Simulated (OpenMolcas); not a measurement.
**N: a chain of runs**

Wanted: a series of 9 runs (ROHF/def2-TZVP, CASSCF(5,4)/def2-TZVP, CASPT2(5,4)/def2-TZVP, CASPT2[IPEA 0](5,4)/def2-TZVP, SC-NEVPT2(5,4)/def2-TZVP, PC-NEVPT2(5,4)/def2-TZVP, MC-PDFT[tPBE](5,4)/def2-TZVP, MC-PDFT[ftPBE](5,4)/def2-TZVP, and more) of N. 

The results are computed with OpenMolcas 26.06.

## 1. A single-point energy at ROHF/def2-TZVP (run 1)

step1.inp reads:

```
* N Hartree-Fock

&GATEWAY
  BasLib
  $CurrDir
  BasisSet
  N.def2-TZVP....
  N1 0.000000 0.000000 0.000000 angstrom
  End of Basis

&SEWARD

&SCF
  UHF
  Spin
  4
  PrOrbitals
  1 1

&RASSCF
  FileOrb
  $Project.UnaOrb
  Spin
  4
  Nactel
  3 0 0
  Inactive
  2
  Ras2
  3
  OutOrbitals
  Canonical
  OrbListing
  NoCore
```

The basis set def2-TZVP is read from a file made from the Basis Set Exchange's data (not shown).

Run with:

```bash
$ export MOLCAS_MEM=1860
$ pymolcas step1.inp > step1.log
```

Standard output:

```text
--- Start Module: gateway ---
[...]
--- Stop Module: gateway /rc=_RC_ALL_IS_WELL_ ---
[...]
      Basis functions           31
[...]
--- Start Module: scf ---
[...]
       Convergence after  10 Iterations
[...]
::    Total SCF energy                                -54.4027468846
[...]
      Total spin, S                                     1.5019324654
[...]
--- Stop Module: scf /rc=_RC_ALL_IS_WELL_ ---
--- Start Module: rasscf ---
[...]
      Number of active orbitals                  3
[...]
      Spin quantum number                      1.5
[...]
      Active orbitals                            3
[...]
      Number of CSFs                             1
[...]
      Number of root(s) required                 1
[...]
      Convergence after  7 iterations
[...]
      printout of CI-coefficients larger than  0.05 for root  1
      energy=     -54.399175
      conf/sym  111     Coeff  Weight
             1  uuu   1.00000 1.00000
      Natural orbitals and occupation numbers for root  1
      sym 1:   1.000000   1.000000   1.000000
      ************************************************************************************************************************
      *                                                    Final results                                                     *
[...]
::    RASSCF root number  1 Total energy:    -54.39917537
[...]
      Total electronic charge=    7.000000
      Total            charge=   -0.000000
[...]
      Dipole Moment (debye):
      Origin of the operator (angstrom)=    0.0000    0.0000    0.0000
                   X= -1.3398E-16               Y=  3.3928E-16               Z=  1.8251E-16           Total=  4.0789E-16
      Quadrupole Moment (debye*angstrom):
[...]
--- Stop Module: rasscf /rc=_RC_ALL_IS_WELL_ ---
[...]
```

Run time: 3.9 s. Hardware: 1 thread of AMD EPYC 7R43 (Zen 3), shared host; peak memory 0.37 GiB.

## 2. The N atom: a single-point energy at CASSCF(5,4)/def2-TZVP (run 2)

step2.inp reads:

```
* N CASSCF

&GATEWAY
  BASLIB=$CurrDir
  BASISSET
  N.def2-TZVP....
  N1 0.000000 0.000000 0.000000 angstrom
  End of Basis

&SEWARD

&RASSCF
  FILEORB=$CurrDir/step1.RasOrb
  SPIN=4
  NACTEL=5 0 0
  INACTIVE=1
  RAS2=4
  ORBLISTING=NoCore
  ORBAPPEAR=Compact
```

The basis set def2-TZVP is read from a file made from the Basis Set Exchange's data (not shown).

Run with:

```bash
$ export MOLCAS_MEM=1860
$ pymolcas step2.inp > step2.log
```

Standard output:

```text
--- Start Module: gateway ---
[...]
--- Stop Module: gateway /rc=_RC_ALL_IS_WELL_ ---
--- Start Module: seward ---
[...]
      Basis functions           31
--- Stop Module: seward /rc=_RC_ALL_IS_WELL_ ---
[...]
--- Start Module: rasscf ---
[...]
      Number of active orbitals                  4
[...]
      Spin quantum number                      1.5
[...]
      Active orbitals                            4
[...]
      Number of CSFs                             4
[...]
      Number of root(s) required                 1
[...]
 ###    WARNING: Problems in orbital optimization.                           ###
 ###############################################################################
  Warning: In symmetry  1, orbital p=   2 has diagonal density matrix element D(p,p) close to two. (2 - D(p,p))= -8.881784E-16
[...]
 ###    WARNING: Problems in orbital optimization.                           ###
 ###############################################################################
  Warning: In symmetry  1, orbital p=   2 has diagonal density matrix element D(p,p) close to two. (2 - D(p,p))=  0.000000E+00
[...]
 ###    WARNING: Problems in orbital optimization.                           ###
 ###############################################################################
  Warning: In symmetry  1, orbital p=   2 has diagonal density matrix element D(p,p) close to two. (2 - D(p,p))=  0.000000E+00
[...]
 ###    WARNING: Problems in orbital optimization.                           ###
 ###############################################################################
  Warning: In symmetry  1, orbital p=   2 has diagonal density matrix element D(p,p) close to two. (2 - D(p,p))= -8.881784E-16
[...]
      Convergence after  4 iterations
[...]
      printout of CI-coefficients larger than  0.05 for root  1
      energy=     -54.399175
      conf/sym  1111     Coeff  Weight
             1  2uuu   1.00000 1.00000
      Natural orbitals and occupation numbers for root  1
      sym 1:   2.000000   1.000000   1.000000   1.000000
      ************************************************************************************************************************
      *                                                    Final results                                                     *
[...]
::    RASSCF root number  1 Total energy:    -54.39917537
[...]
      Total electronic charge=    7.000000
      Total            charge=   -0.000000
[...]
      Dipole Moment (debye):
      Origin of the operator (angstrom)=    0.0000    0.0000    0.0000
                   X=  5.3244E-16               Y=  2.3336E-13               Z=  4.7836E-14           Total=  2.3821E-13
      Quadrupole Moment (debye*angstrom):
[...]
--- Stop Module: rasscf /rc=_RC_ALL_IS_WELL_ ---
[...]
```

It took 2.6 s on 1 thread of AMD EPYC 7R43 (Zen 3), shared host; peak memory 0.37 GiB.

Run 3 isn't shown in full; the table further down has it.

## 3. The N atom: a single-point energy at CASPT2[IPEA 0](5,4)/def2-TZVP (run 4)

step4.inp reads:

```
* N CASPT2

&GATEWAY
  BasLib
  $CurrDir
  BasisSet
  N.def2-TZVP....
  N1 0.000000 0.000000 0.000000 angstrom
  End of Basis

&SEWARD

&RASSCF
  FileOrb
  $CurrDir/step2.RasOrb
  Spin
  4
  Nactel
  5 0 0
  Inactive
  1
  Ras2
  4
  OrbListing
  NoCore
  OrbAppear
  Compact

&CASPT2
  IPEA
  0
  Imaginary
  0.1
  Frozen
  1
```

The basis set def2-TZVP is read from a file made from the Basis Set Exchange's data (not shown).

Run with:

```bash
$ export MOLCAS_MEM=1860
$ pymolcas step4.inp > step4.log
```

Standard output, cut to the lines that bear on the results:

```text
--- Start Module: gateway ---
[...]
--- Stop Module: gateway /rc=_RC_ALL_IS_WELL_ ---
[...]
      Basis functions           31
[...]
--- Start Module: rasscf ---
[...]
      Number of active orbitals                  4
[...]
      Spin quantum number                      1.5
[...]
      Active orbitals                            4
[...]
      Number of CSFs                             4
[...]
      Number of root(s) required                 1
[...]
 ###    WARNING: Problems in orbital optimization.                           ###
 ###############################################################################
  Warning: In symmetry  1, orbital p=   2 has diagonal density matrix element D(p,p) close to two. (2 - D(p,p))=  0.000000E+00
[...]
 ###    WARNING: Problems in orbital optimization.                           ###
 ###############################################################################
  Warning: In symmetry  1, orbital p=   2 has diagonal density matrix element D(p,p) close to two. (2 - D(p,p))=  4.440892E-16
[...]
      Convergence after  4 iterations
[...]
      printout of CI-coefficients larger than  0.05 for root  1
      energy=     -54.399175
      conf/sym  1111     Coeff  Weight
             1  2uuu   1.00000 1.00000
      Natural orbitals and occupation numbers for root  1
      sym 1:   2.000000   1.000000   1.000000   1.000000
      ************************************************************************************************************************
      *                                                    Final results                                                     *
[...]
::    RASSCF root number  1 Total energy:    -54.39917537
[...]
      Total electronic charge=    7.000000
      Total            charge=   -0.000000
[...]
      Dipole Moment (debye):
      Origin of the operator (angstrom)=    0.0000    0.0000    0.0000
                   X= -7.3543E-16               Y= -2.1497E-13               Z= -4.0029E-14           Total=  2.1867E-13
      Quadrupole Moment (debye*angstrom):
[...]
--- Stop Module: rasscf /rc=_RC_ALL_IS_WELL_ ---
[...]
--- Start Module: caspt2 ---
[...]
      E2 (Variational):          -0.1104042052
      Total energy:             -54.5095795793
[...]
      Reference weight:           0.96508
[...]
::    CASPT2 Root  1     Total energy:    -54.50957958
[...]
--- Stop Module: caspt2 /rc=_RC_ALL_IS_WELL_ ---
[...]
```

Run time: 2.9 s. Hardware: 1 thread of AMD EPYC 7R43 (Zen 3), shared host; peak memory 0.37 GiB.

Runs 5 to 8 aren't shown in full; the table further down has their settings and results.

## 4. The N atom: the energy at MRCI(5,4)/def2-TZVP (run 9)

step9.input reads:

```
* N MRCI
>>> EXPORT MOLCAS_PRINT=2
&GATEWAY
BasLib=$CurrDir
BasisSet
N.def2-TZVP....
N1 0.000000 0.000000 0.000000 angstrom
End of Basis
&SEWARD
&RASSCF
FileOrb=$CurrDir/step2.RasOrb
Spin=4
Nactel=5 0 0
Inactive=1
Ras2=4
OrbListing=NoCore
OrbAppear=Compact
&MOTRA
LumOrb
Frozen=1
&GUGA
Electrons=5
Spin=4
Inactive=0
Active=4
CIAll=1
&MRCI
SDCI
```

The basis set def2-TZVP is read from a file made from the Basis Set Exchange's data (not shown).

Run with:

```bash
$ export MOLCAS_MEM=1860
$ pymolcas step9.input > step9.log
```

Standard output, cut to the lines that bear on the results:

```text
--- Start Module: gateway ---
[...]
--- Stop Module: gateway /rc=_RC_ALL_IS_WELL_ ---
[...]
      Basis functions           31
[...]
      Number of active orbitals                  4
[...]
      Spin quantum number                      1.5
[...]
      Active orbitals                            4
[...]
      Number of CSFs                             4
[...]
      Number of root(s) required                 1
[...]
 ###    WARNING: Problems in orbital optimization.                           ###
 ###############################################################################
  Warning: In symmetry  1, orbital p=   2 has diagonal density matrix element D(p,p) close to two. (2 - D(p,p))=  0.000000E+00
[...]
      Convergence after  4 iterations
[...]
      printout of CI-coefficients larger than  0.05 for root  1
      energy=     -54.399175
      conf/sym  1111     Coeff  Weight
             1  2uuu   1.00000 1.00000
      Natural orbitals and occupation numbers for root  1
      sym 1:   2.000000   1.000000   1.000000   1.000000
      ************************************************************************************************************************
      *                                                    Final results                                                     *
[...]
::    RASSCF root number  1 Total energy:    -54.39917537
[...]
      Dipole Moment (debye):
      Origin of the operator (angstrom)=    0.0000    0.0000    0.0000
                   X= -7.3543E-16               Y= -2.1497E-13               Z= -4.0029E-14           Total=  2.1867E-13
      Quadrupole Moment (debye*angstrom):
[...]
      *** WARNING: Default frozen orbitals is overwritten by user input.
      *** Default values:   1
[...]
--- Start Module: guga ---
[...]
--- Stop Module: guga /rc=_RC_ALL_IS_WELL_ ---
--- Start Module: mrci ---
[...]
       (But an ACPF correction will be computed)
       USE THE DEFAULT ACPF G-VALUE GFAC=  0.40000000000000002
[...]
                      CI ENERGY:   -54.51341048
[...]
                ACPF CORRECTION:    -0.00265922
[...]
      Total electronic charge=    7.000000
      Total            charge=    0.000000
[...]
     ACPF CORRECTION:     -0.00265922
[...]
  CI State   1     Total energy:    -54.51341048     QDav:     -0.00450190     QACPF:     -0.00265922
[...]
--- Stop Module: mrci /rc=_RC_ALL_IS_WELL_ ---
[...]
```

Wall time 3.9 s (1 thread of AMD EPYC 7R43 (Zen 3), shared host); peak memory 0.37 GiB.

## 5. Overview of the runs

```csv
run,level,active rule,inactive,energy (Eh),dipole moment (D) of the reference,wall time
1,ROHF/def2-TZVP,–,–,-54.399175,0.00,3.9 s
2,"CASSCF(5,4)/def2-TZVP",full valence,1,-54.399175,0.00,2.6 s
3,"CASPT2(5,4)/def2-TZVP",full valence,1,-54.501604,0.00,2.9 s
4,"CASPT2[IPEA 0](5,4)/def2-TZVP",full valence,1,-54.509580,0.00,2.9 s
5,"SC-NEVPT2(5,4)/def2-TZVP",full valence,1,-54.495074,0.00,3.3 s
6,"PC-NEVPT2(5,4)/def2-TZVP",full valence,1,-54.495198,0.00,3.3 s
7,"MC-PDFT[tPBE](5,4)/def2-TZVP",full valence,1,-54.527981,0.00,3.9 s
8,"MC-PDFT[ftPBE](5,4)/def2-TZVP",full valence,1,-54.540283,0.00,3.6 s
9,"MRCI(5,4)/def2-TZVP",full valence,1,-54.513410,0.00,3.9 s
```

## 6. Outcome

| quantity | value |
| --- | --- |
| N atom, run 9: total energy | -54.51341 Eh |
| N atom, run 9: dipole moment (CASSCF density) | 0.00 D |

Below the ROHF energy at the same shape and in the same basis (def2-TZVP): CASSCF(5,4) +0.0 mEh; CASPT2(5,4) -102.4 mEh; CASPT2[IPEA 0](5,4) -110.4 mEh; SC-NEVPT2(5,4) -95.9 mEh; PC-NEVPT2(5,4) -96.0 mEh; MRCI(5,4) -114.2 mEh. Active-space methods hold only the correlation inside their space unless a perturbation or CI step follows. All runs together took 30 s, the longest 3.9 s.
